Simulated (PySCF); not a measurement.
**C5H6N2O: runs on many settings**

Which settings matter for C5H6N2O (`[H]/N=C\CNC(=O)C#C`)?

Computed with PySCF 2.14.0, with density-fitted response routines of our own, on a single molecule, in the gas phase or a continuum. Atoms count from 0, in the outputs and in this text.

## (1) The molecule as given

14 atoms, charge 0, multiplicity 1; geometry from: GFN2-xTB.

Bonds of the start (Å): C0–C1 1.20, C1–C2 1.45, C2–O3 1.21, C2–N4 1.36, N4–C5 1.44, C5–C6 1.51, C6–N7 1.25, C0–H8 1.05, N4–H9 1.01, C5–H10 1.10, C5–H11 1.10, C6–H12 1.09, N7–H13 1.02.

## (2) TDDFT and polarisability: B97-D/6-311G**

Job settings and geometry (Å):

```
{"job": {"kind": "uv", "xc": "B97-D", "basis": "6-311G**", "nstates": 25, "ntriplets": 2, "tda": true, "scf": {"damp": 2.0, "max_cycle": 70}}, "charge": 0, "multiplicity": 1}
C      3.299139     0.916332     0.604011
C      2.297695     0.485919     0.103577
C      1.112955    -0.001159    -0.570921
O      0.977664    -0.001787    -1.774217
N      0.173805    -0.458384     0.298952
C     -1.108902    -0.941743    -0.144644
C     -2.248168    -0.044578     0.276732
N     -2.187463     1.102285     0.770260
H      4.173170     1.288250     1.053043
H      0.353758    -0.422652     1.290452
H     -1.075491    -0.975212    -1.240250
H     -1.287696    -1.957147     0.227539
H     -3.237378    -0.465762     0.124085
H     -1.243768     1.475166     0.884545
```

Method: TDA B97-D/6-311G**, vertical, gas phase, core orbitals frozen in the response.

Command:

```sh
> OMP_NUM_THREADS=1 python probes_run.py task.json out
```

One launch serves the whole session: the jobs run in the order shown.

Standard output, shortened:

```text
damping 2.00 in the first 6 cycles
final grid: 121464 points
cycle   1  E = -378.3748264248  dE =  1.271e+00  |g| = 1.073e+00  |ddm| = 3.474e+00
cycle   2  E = -376.2678266198  dE =  2.107e+00  |g| = 3.524e+00  |ddm| = 1.761e+00
cycle   3  E = -352.6752234055  dE =  2.359e+01  |g| = 1.052e+01  |ddm| = 8.196e+00
cycle   4  E = -194.2150655919  dE =  1.585e+02  |g| = 2.268e+01  |ddm| = 4.483e+01
cycle   5  E = 57.2473103082  dE =  2.515e+02  |g| = 2.522e+01  |ddm| = 1.977e+02
cycle   6  E = -50.7739755027  dE = -1.080e+02  |g| = 2.415e+01  |ddm| = 2.289e+02
cycle   7  E = -0.2034499867  dE =  5.057e+01  |g| = 2.295e+01  |ddm| = 7.303e+01
cycle   8  E = -230.0075130641  dE = -2.298e+02  |g| = 2.121e+01  |ddm| = 8.832e+01
cycle   9  E = -308.9468979948  dE = -7.894e+01  |g| = 1.201e+01  |ddm| = 2.391e+02
cycle  10  E = -284.4323072328  dE =  2.451e+01  |g| = 1.243e+01  |ddm| = 2.266e+02
[... 18 cycles left out ...]
cycle  29  E = -378.6112367710  dE = -6.910e-03  |g| = 6.014e-02  |ddm| = 1.425e-01
cycle  30  E = -378.6120732578  dE = -8.365e-04  |g| = 1.503e-02  |ddm| = 4.774e-02
cycle  31  E = -378.6121254130  dE = -5.216e-05  |g| = 3.809e-03  |ddm| = 1.833e-02
cycle  32  E = -378.6121278462  dE = -2.433e-06  |g| = 1.722e-03  |ddm| = 3.616e-03
cycle  33  E = -378.6121282183  dE = -3.721e-07  |g| = 1.138e-03  |ddm| = 2.055e-03
cycle  34  E = -378.6121285009  dE = -2.826e-07  |g| = 3.033e-04  |ddm| = 1.282e-03
cycle  35  E = -378.6121285078  dE = -6.948e-09  |g| = 2.611e-04  |ddm| = 5.474e-04
cycle  36  E = -378.6121285217  dE = -1.384e-08  |g| = 9.971e-05  |ddm| = 2.100e-04
cycle  37  E = -378.6121285239  dE = -2.166e-09  |g| = 2.593e-05  |ddm| = 8.168e-05
cycle  38  E = -378.6121285240  dE = -1.446e-10  |g| = 7.398e-06  |ddm| = 2.654e-05
converged SCF energy = -378.6121285240

Static polarisability (au): isotropic 69.357, principal 47.438 59.448 101.185

Singlet excitations
state   eV       nm        f      main configurations
  1   4.1773    296.8   0.01346   H->L 0.97
  2   4.6137    268.7   0.00049   H-1->L 0.99
  3   5.2205    237.5   0.00240   H-1->L+1 0.57, H->L+1 0.37
  4   5.3177    233.2   0.00529   H->L+1 0.55, H-1->L+1 0.40
  5   5.6861    218.0   0.01285   H-2->L+1 0.68, H->L+2 0.10
  6   5.6991    217.6   0.00144   H->L+2 0.71, H-4->L 0.27
  7   5.7069    217.3   0.00100   H-4->L 0.65, H->L+2 0.18, H-2->L+1 0.14
  8   5.7784    214.6   0.10763   H-2->L 0.60, H-5->L 0.11, H-1->L+2 0.10
  9   5.9598    208.0   0.03223   H-1->L+2 0.45, H-3->L 0.43
 10   6.1405    201.9   0.03509   H-5->L 0.81, H-2->L 0.09
 11   6.2750    197.6   0.00156   H-3->L+1 0.99
 12   6.4077    193.5   0.00163   H-2->L+2 0.99
 13   6.4383    192.6   0.00179   H-4->L+1 0.97
 14   6.5107    190.4   0.02488   H->L+3 0.97
 15   6.7165    184.6   0.05883   H-1->L+3 0.39, H-1->L+2 0.22, H-3->L 0.16
 16   6.9370    178.7   0.04097   H-1->L+3 0.59, H-1->L+2 0.11, H-3->L 0.08
 17   7.0964    174.7   0.00052   H-3->L+2 1.00
 18   7.1784    172.7   0.01625   H-2->L+3 0.50, H->L+4 0.47
 19   7.1984    172.2   0.04461   H->L+4 0.49, H-2->L+3 0.48
 20   7.4268    166.9   0.01047   H->L+5 0.97
 21   7.4719    165.9   0.01869   H-1->L+4 0.96
 22   7.6351    162.4   0.00213   H-5->L+2 0.99
 23   7.7621    159.7   0.00403   H-1->L+5 0.98
 24   7.7984    159.0   0.01385   H-2->L+4 0.99
 25   7.8328    158.3   0.00314   H-3->L+3 0.99

Triplet excitations (Tamm-Dancoff, eV): 4.0566 4.2183
```

It took 67 s on 1 thread of Intel Xeon Platinum 8488C, shared host; peak memory 0.57 GiB.

Despite a damping factor outside the range 0 to 1, the SCF converged in 38 cycles.

Frontier orbitals and where they lie:

```csv
orbital,eV,atoms
HOMO−3,-7.40,"C0 44 %, C1 39 %, O3 12 %"
HOMO−2,-6.70,"N4 48 %, O3 28 %, N7 9 %"
HOMO−1,-6.37,"O3 72 %, C0 7 %, C2 7 %"
HOMO,-6.03,"N7 64 %, C5 9 %, C6 9 %"
LUMO,-1.90,"C0 29 %, C2 24 %, O3 17 %"
LUMO+1,-1.13,"C6 48 %, N7 39 %"
LUMO+2,-0.34,"C0 42 %, C1 37 %, C2 5 %"
```

With each of the 25 states as a Gaussian band of 0.4 eV half-width at 1/e, the curve within the window shown has maxima at 296 nm (ε 550), 211 nm (ε 7,000), 179 nm (ε 5,700) L/(mol cm). Beyond the last state computed it falls off for lack of states. The curve at chosen wavelengths:

nm, ε (L/mol/cm) and a bar:
```
      152        517 ##
      160       2104 #########
      168       4240 ###################
      175       5518 ########################
      183       5478 ########################
      191       4559 ####################
      199       4984 ######################
      206       6456 #############################
      214       6790 ##############################
      222       4823 #####################
      230       2450 ###########
      237       1138 #####
      245        447 ##
      253        198 #
      261        150 
      268        203 #
      276        326 #
      284        459 ##
      292        541 ##
      299        545 ##
      307        481 ##
      315        373 #
      323        260 #
      330        176 #
      338        105 
      346         58
```

Leading natural transition orbitals of singlet state 8: the hole lies on N4 35 %; O3 24 %; N7 13 %; the particle on C0 28 %; C1 20 %; C2 16 %.

Leading natural transition orbitals of singlet state 1: the hole lies on N7 65 %; H13 11 %; C5 8 %; the particle on C0, C2 about 24 % each; O3 18 %; C1 15 %.

Ground-state properties from the same run:

```csv
property,computed
dipole moment (D),3.43
polarisability (Å³),10.28
HOMO–LUMO gap (eV),4.13
−ε(HOMO) (eV),6.03
```

Orbitals, density, ELF and potential are computed afterwards from the orbital file.

Frontier orbitals at B97-D/6-311G**, with the share of their density that lies nearest to each atom:

```csv
orbital,energy (eV),lies on
HOMO,-6.03,N7 59 %; H13 10 %; C5 8 %
LUMO,-1.90,"C0, C2 about 24 % each; O3 18 %; C1 15 %"
```

ELF in a plane through or near 6 of the atoms.

Ten even steps from '0' (0.00) to '9' (1.00):
```
0000000000000000000000000000
0000000000000000000000000000
0000000000000000000000000000
0000000000000000035200000000
0000000000000044368610000000
0000011121000067678510000000
0002786454100026667200000000
0007999666300101487333100000
0008999278502630251899700000
0006997774624873661999800000
0001466780868677385799600000
0000035776857766132146100000
0000024654555325871000000000
0000001321243005972000000000
0000000000011003751000000000
0000000000000000320000000000
0000000000000000000000000000
0000000000000000000000000000
0000000000000000000000000000
0000000000000000000000000000
```
The map spans 14.0 Å across and 8.8 Å up, centred on the molecule. Atoms in the plane (x, y in Å): C0 (-3.4, 0.3), C1 (-2.3, -0.1), C5 (1.3, -0.6), C6 (2.2, 0.5), H8 (-4.4, 0.7), H12 (3.3, 0.3).

log10 of the density (e/Å³) in the same plane.

Ten even steps from ' ' (-4.0) to '@' (1.5):
```
                                                        
                                  ....                  
                            ....::::::..                
                          ..::----====--::              
        ..::::::::::..  ..::====++**++==--..            
      ..::----------::::::--==++**##**++==::..          
    ..--==++++++++==--------++****####++==--::          
    ..--++********++========++++**####**++==--..        
    ::==++########**++++++**++++**##%%##**++--..        
    ::==++####@@####******####****##%%####++==::        
    ..--==++**####%%######%%########******==--..        
      ::--==++****##############%%##**++==--::..        
      ..::--==++++++************####++==--::..          
        ..::--======++++++++++******==--::..            
          ..::::----============++++==::..              
              ....::------------==----..                
                    ....::....::::::..                  
                                                        
                                                        
                                                        
```
The map spans 14.0 Å across and 8.8 Å up, centred on the molecule. Atoms in the plane (x, y in Å): C0 (-3.4, 0.3), C1 (-2.3, -0.1), C5 (1.3, -0.6), C6 (2.2, 0.5), H8 (-4.4, 0.7), H12 (3.3, 0.3).

On the surface of density 0.002 e/bohr³ the electrostatic potential runs from -1.74 V near N7 to 2.28 V near H9.

## (3) TDDFT and polarisability: PBE/pcSseg-1

Settings changed since step 2:

```diff
@@ -1,2 +1,2 @@
-{"job": {"kind": "uv", "xc": "B97-D", "basis": "6-311G**", "nstates": 25, "ntriplets": 2, "tda": true, "scf": {"damp": 2.0, "max_cycle": 70}}, "charge": 0, "multiplicity": 1}
+{"job": {"kind": "uv", "xc": "PBE", "basis": "pcSseg-1", "nstates": 6, "ntriplets": 2, "tda": false, "scf": {"aux": "def2-qzvpp-jkfit"}}, "charge": 0, "multiplicity": 1}
 C      3.299139     0.916332     0.604011
```

With the program's defaults for keys left out, this is: TDDFT PBE/pcSseg-1, vertical, gas phase, core orbitals frozen in the response.

Standard output:

```text
final grid: 121464 points
cycle   1  E = -378.0865701497  dE =  1.252e+00  |g| = 1.022e+00  |ddm| = 3.643e+00
cycle   2  E = -376.1092676167  dE =  1.977e+00  |g| = 2.982e+00  |ddm| = 5.008e+00
cycle   3  E = -378.2151356965  dE = -2.106e+00  |g| = 5.818e-01  |ddm| = 4.499e+00
cycle   4  E = -378.2790646546  dE = -6.393e-02  |g| = 3.171e-01  |ddm| = 7.609e-01
cycle   5  E = -378.2894194816  dE = -1.035e-02  |g| = 2.247e-01  |ddm| = 3.319e-01
cycle   6  E = -378.3010984978  dE = -1.168e-02  |g| = 5.883e-02  |ddm| = 1.780e-01
cycle   7  E = -378.3018568652  dE = -7.584e-04  |g| = 2.391e-02  |ddm| = 5.096e-02
cycle   8  E = -378.3019669447  dE = -1.101e-04  |g| = 9.532e-03  |ddm| = 2.175e-02
cycle   9  E = -378.3019871239  dE = -2.018e-05  |g| = 2.985e-03  |ddm| = 8.695e-03
cycle  10  E = -378.3019887479  dE = -1.624e-06  |g| = 1.164e-03  |ddm| = 3.723e-03
cycle  11  E = -378.3019890277  dE = -2.797e-07  |g| = 3.435e-04  |ddm| = 1.450e-03
cycle  12  E = -378.3019890518  dE = -2.414e-08  |g| = 4.828e-05  |ddm| = 4.063e-04
cycle  13  E = -378.3019890524  dE = -6.067e-10  |g| = 1.497e-05  |ddm| = 7.968e-05
converged SCF energy = -378.3019890524

Static polarisability (au): isotropic 68.661, principal 46.468 58.853 100.662

Singlet excitations
state   eV       nm        f      main configurations
  1   4.0485    306.2   0.01204   H->L 0.98
  2   4.5547    272.2   0.00036   H-1->L 1.00
  3   5.1203    242.1   0.00259   H->L+1 0.56, H-1->L+1 0.38
  4   5.2086    238.0   0.00380   H-1->L+1 0.58, H->L+1 0.39
  5   5.5464    223.5   0.01036   H->L+2 0.87, H-2->L 0.09
  6   5.5631    222.9   0.09190   H-2->L 0.61, H->L+2 0.13, H-2->L+1 0.10

Triplet excitations (Tamm-Dancoff, eV): 3.9545 4.1433
```

It took 23 s on 1 thread of Intel Xeon Platinum 8488C, shared host; peak memory 0.6 GiB.

Key values: HOMO -6.09 eV, LUMO -2.09 eV; lowest singlet 4.05 eV.

## (4) NMR shieldings: PBE0/pcSseg-1

Settings changed since step 3:

```diff
@@ -1,2 +1,2 @@
-{"job": {"kind": "uv", "xc": "PBE", "basis": "pcSseg-1", "nstates": 6, "ntriplets": 2, "tda": false, "scf": {"aux": "def2-qzvpp-jkfit"}}, "charge": 0, "multiplicity": 1}
+{"job": {"kind": "nmr", "xc": "PBE0", "basis": "pcSseg-1", "pop": true}, "charge": 0, "multiplicity": 1}
 C      3.299139     0.916332     0.604011
```

With the program's defaults for keys left out, this is: GIAO PBE0/pcSseg-1 NMR shielding, non-relativistic, gas phase.

Standard output:

```text
coarse grid: 12360 points
cycle   1  E = -378.0769622175  dE =  1.429e+00  |g| = 9.134e-01  |ddm| = 3.575e+00
cycle   2  E = -377.4250606914  dE =  6.519e-01  |g| = 2.003e+00  |ddm| = 3.088e+00
cycle   3  E = -378.2382393186  dE = -8.132e-01  |g| = 2.325e-01  |ddm| = 2.375e+00
cycle   4  E = -378.2480243321  dE = -9.785e-03  |g| = 1.172e-01  |ddm| = 2.827e-01
cycle   5  E = -378.2504108599  dE = -2.387e-03  |g| = 4.428e-02  |ddm| = 1.029e-01
cycle   6  E = -378.2508416449  dE = -4.308e-04  |g| = 9.566e-03  |ddm| = 3.832e-02
cycle   7  E = -378.2508583244  dE = -1.668e-05  |g| = 4.013e-03  |ddm| = 8.364e-03
cycle   8  E = -378.2508614760  dE = -3.152e-06  |g| = 1.398e-03  |ddm| = 3.227e-03
final grid: 121464 points
cycle   9  E = -378.3057104128  dE = -1.529e-05  |g| = 1.274e-02  |ddm| = 4.215e-02
cycle  10  E = -378.3056124403  dE =  9.797e-05  |g| = 2.577e-02  |ddm| = 3.175e-02
cycle  11  E = -378.3057422464  dE = -1.298e-04  |g| = 2.151e-03  |ddm| = 2.253e-02
cycle  12  E = -378.3057432535  dE = -1.007e-06  |g| = 2.413e-04  |ddm| = 1.989e-03
cycle  13  E = -378.3057432588  dE = -5.329e-09  |g| = 1.979e-04  |ddm| = 3.458e-04
cycle  14  E = -378.3057432673  dE = -8.521e-09  |g| = 6.030e-05  |ddm| = 1.742e-04
cycle  15  E = -378.3057432681  dE = -7.958e-10  |g| = 1.762e-05  |ddm| = 5.239e-05
converged SCF energy = -378.3057432681

GIAO shielding tensors (ppm)
atom      isotropic    diamagn.    paramagn.     s11        s22        s33       span
  0 C      105.602     257.205    -151.603     36.494     44.576    235.736    199.242
  1 C      105.559     253.884    -148.326      0.937     19.951    295.787    294.851
  2 C       32.717     246.296    -213.579    -64.183     68.986     93.348    157.530
  3 O      -86.517     402.279    -488.796   -396.374   -224.949    361.771    758.145
  4 N      135.309     331.658    -196.349     32.341    151.507    222.078    189.737
  5 C      140.001     248.076    -108.075    113.012    137.555    169.436     56.425
  6 C       15.246     251.560    -236.315   -101.438     25.079    122.096    223.534
  7 N      -82.769     327.281    -410.050   -435.726    -94.311    281.731    717.457
  8 H       29.456      32.895      -3.439     24.832     25.137     38.399     13.567
  9 H       26.800      35.648      -8.849     21.682     28.582     30.135      8.454
 10 H       26.566      30.370      -3.803     22.481     27.532     29.686      7.204
 11 H       28.429      29.662      -1.233     22.979     27.735     34.574     11.595
 12 H       23.877      27.168      -3.291     21.918     22.619     27.093      5.175
 13 H       20.149      36.979     -16.830      9.324     23.126     27.998     18.674
```

Run time: 23 s. Hardware: 1 thread of Intel Xeon Platinum 8488C, shared host; peak memory 0.85 GiB.

The references, computed at this level on geometries of the same kind, shield at (ppm): ¹H TMS 31.72, ¹³C TMS 186.9, ¹⁵N NH3 267.7, ¹⁷O H2O 336.1. Their shielding less the atom's gives the shift. The references are single molecules in the gas phase, so shifts against H2O, NH3, PH3, H3PO4 or CFCl3 are not on the usual liquid scales and can be off by tens of ppm. Atoms listed in one row are averaged.

```
   atoms                           environment  σ (ppm)  δ (ppm)
      C6              carbon bonded to C, N, H     15.2    171.7
      C2              carbon bonded to C, N, O     32.7    154.2
      C1                  carbon bonded to 2 C    105.6     81.4
      C0                 carbon bonded to C, H    105.6     81.3
      C5            carbon bonded to C, N, 2 H    140.0     46.9
     H13    hydrogen on a nitrogen bonded to C    20.15    11.57
     H12   hydrogen on a carbon bonded to C, N    23.88     7.84
      H9  hydrogen on a nitrogen bonded to 2 C    26.80     4.92
H10, H11   hydrogen on a carbon bonded to C, N    27.50     4.22
      H8      hydrogen on a carbon bonded to C    29.46     2.26
      O3                    oxygen bonded to C    -86.5    422.6
      N7               nitrogen bonded to C, H    -82.8    350.5
      N4             nitrogen bonded to 2 C, H    135.3    132.4
```

The run also stored atomic charges by several schemes (e):

| atoms | Mulliken | IAO | Hirshfeld | ESP fit |
| --- | --- | --- | --- | --- |
| C0 | -0.23 | -0.18 | -0.07 | -0.14 |
| C1 | 0.22 | -0.08 | -0.05 | -0.43 |
| C2 | 0.40 | 0.42 | 0.18 | 0.93 |
| O3 | -0.40 | -0.47 | -0.27 | -0.53 |
| N4 | -0.54 | -0.33 | -0.09 | -0.63 |
| C5 | 0.02 | -0.21 | -0.02 | -0.03 |
| C6 | -0.01 | 0.04 | 0.05 | 0.43 |
| N7 | -0.33 | -0.42 | -0.24 | -0.76 |

Mayer bond orders: C0–C1 2.42, C1–C2 0.92, C2–O3 1.91, C2–N4 1.14, N4–C5 0.92, C5–C6 0.98, C6–N7 2.09.

(Part 1 of 2 ends here.)
